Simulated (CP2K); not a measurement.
# PM6 run of C2HF5O ((difluoromethoxy)(trifluoro)methane)

Aim: the vertical electron affinity of C2HF5O ((difluoromethoxy)(trifluoro)methane) at PM6, from 2 runs. 

The calculation is run with CP2K 2026.2.

3 further runs of the same task are left out: 1 that didn't finish, 2 set aside as unsound or not needed.

### Step 1. The structure to begin with

C2HF5O has 9 atoms, charge 0, and is taken as a singlet. As SMILES, `FC(F)OC(F)(F)F`. The shape comes from a force field and isn't a relaxed structure. This is one conformer, not always the lowest.

Bond lengths: F1–C2 1.395 Å, C2–F3 1.357 Å, C2–O4 1.426 Å, O4–C5 1.390 Å, C5–F6 1.366 Å, C5–F7 1.339 Å, C5–F8 1.320 Å, C2–H9 1.114 Å. Some angles: F1–C2–F3 105.8°, F1–C2–O4 105.3°, F3–C2–O4 107.3°, C2–O4–C5 106.5°, O4–C5–F6 109.7°, O4–C5–F7 108.8°, O4–C5–F8 114.2°, F6–C5–F7 107.4°, F6–C5–F8 107.1°, F7–C5–F8 109.4°.

### Step 2. The energy at PM6

Input file molecule.xyz:

```xyz
9

F      0.988400    -0.788700     1.442800
C     -0.107300    -0.946200     0.593200
F     -0.310200    -2.283900     0.494700
O      0.336400    -0.488600    -0.682700
C      0.082600     0.877600    -0.723200
F      0.786600     1.507200     0.264300
F      0.513100     1.362500    -1.894900
F     -1.187800     1.196300    -0.557500
H     -1.013300    -0.482500     1.046200
```

Input file qs.inp:

```
&GLOBAL
 PROJECT qs
 RUN_TYPE ENERGY
 PRINT_LEVEL MEDIUM
&END GLOBAL

&FORCE_EVAL
 METHOD QUICKSTEP
 &DFT
  ! Quickstep
  &QS
   METHOD PM6
   EPS_DEFAULT 1.0E-10
   &SE
    &COULOMB
     CUTOFF [angstrom] 50
     RC_RANGE [angstrom] 0
    &END COULOMB
    &EXCHANGE
     CUTOFF [angstrom] 50
     RC_RANGE [angstrom] 0
    &END EXCHANGE
   &END SE
  &END QS
  &POISSON
   PERIODIC NONE
   POISSON_SOLVER ANALYTIC
  &END POISSON
  &SCF
   SCF_GUESS ATOMIC
   EPS_SCF 1.0E-07
   MAX_SCF 100
   ADDED_MOS 8
   &DIAGONALIZATION
    ALGORITHM STANDARD
   &END DIAGONALIZATION
   &MIXING
    METHOD DIRECT_P_MIXING
    ALPHA 0.4
   &END MIXING
  &END SCF
  &PRINT
   &MOMENTS
    PERIODIC F
    REFERENCE COM
    MAX_MOMENT 1
   &END MOMENTS
   &MO ON
    ENERGIES T
    OCCUPATION_NUMBERS T
    NDIGITS 6
    &EACH
     QS_SCF 0
    &END EACH
    ADD_LAST NUMERIC
   &END MO
   &HIRSHFELD OFF
   &END HIRSHFELD
  &END PRINT
 &END DFT
 &SUBSYS
  ! box in angstrom
  &CELL
   ABC 18.2 19.8 19.3
   PERIODIC NONE
  &END CELL
  &TOPOLOGY
   COORD_FILE_NAME molecule.xyz
   COORD_FILE_FORMAT XYZ
   &CENTER_COORDINATES
   &END CENTER_COORDINATES
  &END TOPOLOGY
 &END SUBSYS
&END FORCE_EVAL
```

The run is started by

```sh
OMP_NUM_THREADS=1 cp2k.psmp qs.inp > qs.out
```

The program printed:

```text
CP2K| version string:                                       CP2K version 2026.2
[...]
 GLOBAL| Method name                                                        CP2K
[...]
 GLOBAL| Run type                                                         ENERGY
[...]
                             - Atoms:                                          9
[...]
                             - Spherical basis functions:                     33
[...]
 Number of electrons:                                                         50
[...]
     1 P_Mix/Diag. 0.40E+00    0.0     0.74657576       -99.5828344861 -9.96E+01
[...]
    23 DIIS/Diag.  0.72E-07    0.0     0.00000010      -106.8187721642  1.99E-13
  *** SCF run converged in    23 steps ***
  Core-core repulsion energy [eV]:                           6024.16852920847941
  Core Hamiltonian energy [eV]:                             -4852.37881616059440
  Two-electron integral energy [eV]:                        -8156.95265098856362
  Electronic energy [eV]:                                   -8930.85514165487621
  Total energy [eV]:                                        -2906.68661244639634
  Atomic reference energy [eV]:                              2893.32405655342018
  Heat of formation [kcal/mol]:                              -308.14788374090290
[...]
 SE_DIPOLE| Moment [Debye]          1.82128321      -0.44355764      -0.55289973
 SE_DIPOLE| Derivative [a.u.]       0.00000000       0.00000000       0.00000000
 ENERGY| Total FORCE_EVAL ( QS ) energy [hartree]           -106.818772164211737
[...]
```

Run time: 1.3 s. Hardware: 1 thread of AMD EPYC 7R43 (Zen 3), shared host; peak memory 0.18 GiB.

### Step 3. The doublet anion at the same level

molecule.xyz is that of step 2.

Input file run.inp:

```
&FORCE_EVAL
    METHOD QS
    &DFT
        CHARGE -1
        MULTIPLICITY 2
        UKS T
        &QS
            METHOD PM6
            EPS_DEFAULT 1.0E-10
            &SE
                &COULOMB
                    CUTOFF [angstrom] 50
                    RC_RANGE [angstrom] 0
                &END COULOMB
                &EXCHANGE
                    CUTOFF [angstrom] 50
                    RC_RANGE [angstrom] 0
                &END EXCHANGE
            &END SE
        &END QS
        &POISSON
            PERIODIC NONE
            POISSON_SOLVER ANALYTIC
        &END POISSON
        &SCF
            SCF_GUESS ATOMIC
            EPS_SCF 1.0E-07
            MAX_SCF 50
            &OT ON
                MINIMIZER DIIS
                PRECONDITIONER FULL_SINGLE_INVERSE
            &END OT
            &OUTER_SCF
                EPS_SCF 1.0E-07
                MAX_SCF 10
            &END OUTER_SCF
        &END SCF
        &PRINT
            &MOMENTS
                PERIODIC F
                REFERENCE COM
                MAX_MOMENT 1
            &END MOMENTS
            &MO_CUBES
                NLUMO 3
                NHOMO -1
                WRITE_CUBE F
            &END MO_CUBES
            &HIRSHFELD OFF
            &END HIRSHFELD
        &END PRINT
    &END DFT
    &SUBSYS
        &CELL
            ABC [angstrom] 18.2 19.8 19.3
            PERIODIC NONE
        &END CELL
        &TOPOLOGY
            COORD_FILE_NAME molecule.xyz
            COORD_FILE_FORMAT XYZ
            &CENTER_COORDINATES
            &END CENTER_COORDINATES
        &END TOPOLOGY
    &END SUBSYS
&END FORCE_EVAL
&GLOBAL
    PROJECT_NAME run
    RUN_TYPE ENERGY
    PRINT_LEVEL MEDIUM
&END GLOBAL
```

The run is started by

```sh
OMP_NUM_THREADS=1 cp2k.psmp run.inp > run.out
```

The program printed:

```text
CP2K| version string:                                       CP2K version 2026.2
[...]
 GLOBAL| Method name                                                        CP2K
[...]
 GLOBAL| Run type                                                         ENERGY
[...]
                             - Atoms:                                          9
[...]
                             - Spherical basis functions:                     33
[...]
 Number of electrons:                                                         26
[...]
     1 OT DIIS     0.80E-01    0.0     0.12270277      -100.1804177902 -1.00E+02
[...]
    45 OT DIIS     0.80E-01    0.0     0.00000008      -106.8712070442 -1.54E-11
  *** SCF run converged in    45 steps ***
  Core-core repulsion energy [eV]:                           6024.16852920847941
  Core Hamiltonian energy [eV]:                             -4940.73807591500008
  Two-electron integral energy [eV]:                        -7983.08778277352485
  Electronic energy [eV]:                                   -8932.28196730176387
  Total energy [eV]:                                        -2908.11343809328264
  Atomic reference energy [eV]:                              2893.32405655342018
  Heat of formation [kcal/mol]:                              -341.05126742563181
[...]
 SE_DIPOLE| Moment [Debye]          1.84469090      -0.10460450      -1.75281702
 SE_DIPOLE| Derivative [a.u.]       0.00000000       0.00000000       0.00000000
 *** WARNING in qs_scf_post_se.F:140 :: Printing of MO cube files not ***
 *** implemented for Semi-Empirical method.                           ***
 ENERGY| Total FORCE_EVAL ( QS ) energy [hartree]           -106.871207044201952
[...]
```

Run time: 4.5 s. Hardware: 1 thread of AMD EPYC 7R43 (Zen 3), shared host; peak memory 0.18 GiB.

### Step 4. Summary of results

At PM6:

| quantity | value |
| --- | --- |
| singlet C2HF5O: total energy | -106.81877 Eh |
| singlet C2HF5O: dipole moment | 1.95 D |
| singlet C2HF5O: HOMO energy | -13.23 eV |
| singlet C2HF5O: LUMO energy | -0.62 eV |
| singlet C2HF5O: HOMO–LUMO gap | 12.61 eV |
| singlet C2HF5O: heat of formation | -308.1 kcal/mol |
| doublet anion: total energy | -106.87121 Eh |
| doublet anion: heat of formation | -341.1 kcal/mol |
| vertical electron affinity (to the doublet anion) | 1.427 eV |

**Reading.** At fixed nuclei the extra electron is bound by 1.43 eV (33 kcal/mol). A minimal valence basis can't be trusted even for the sign of an electron affinity.
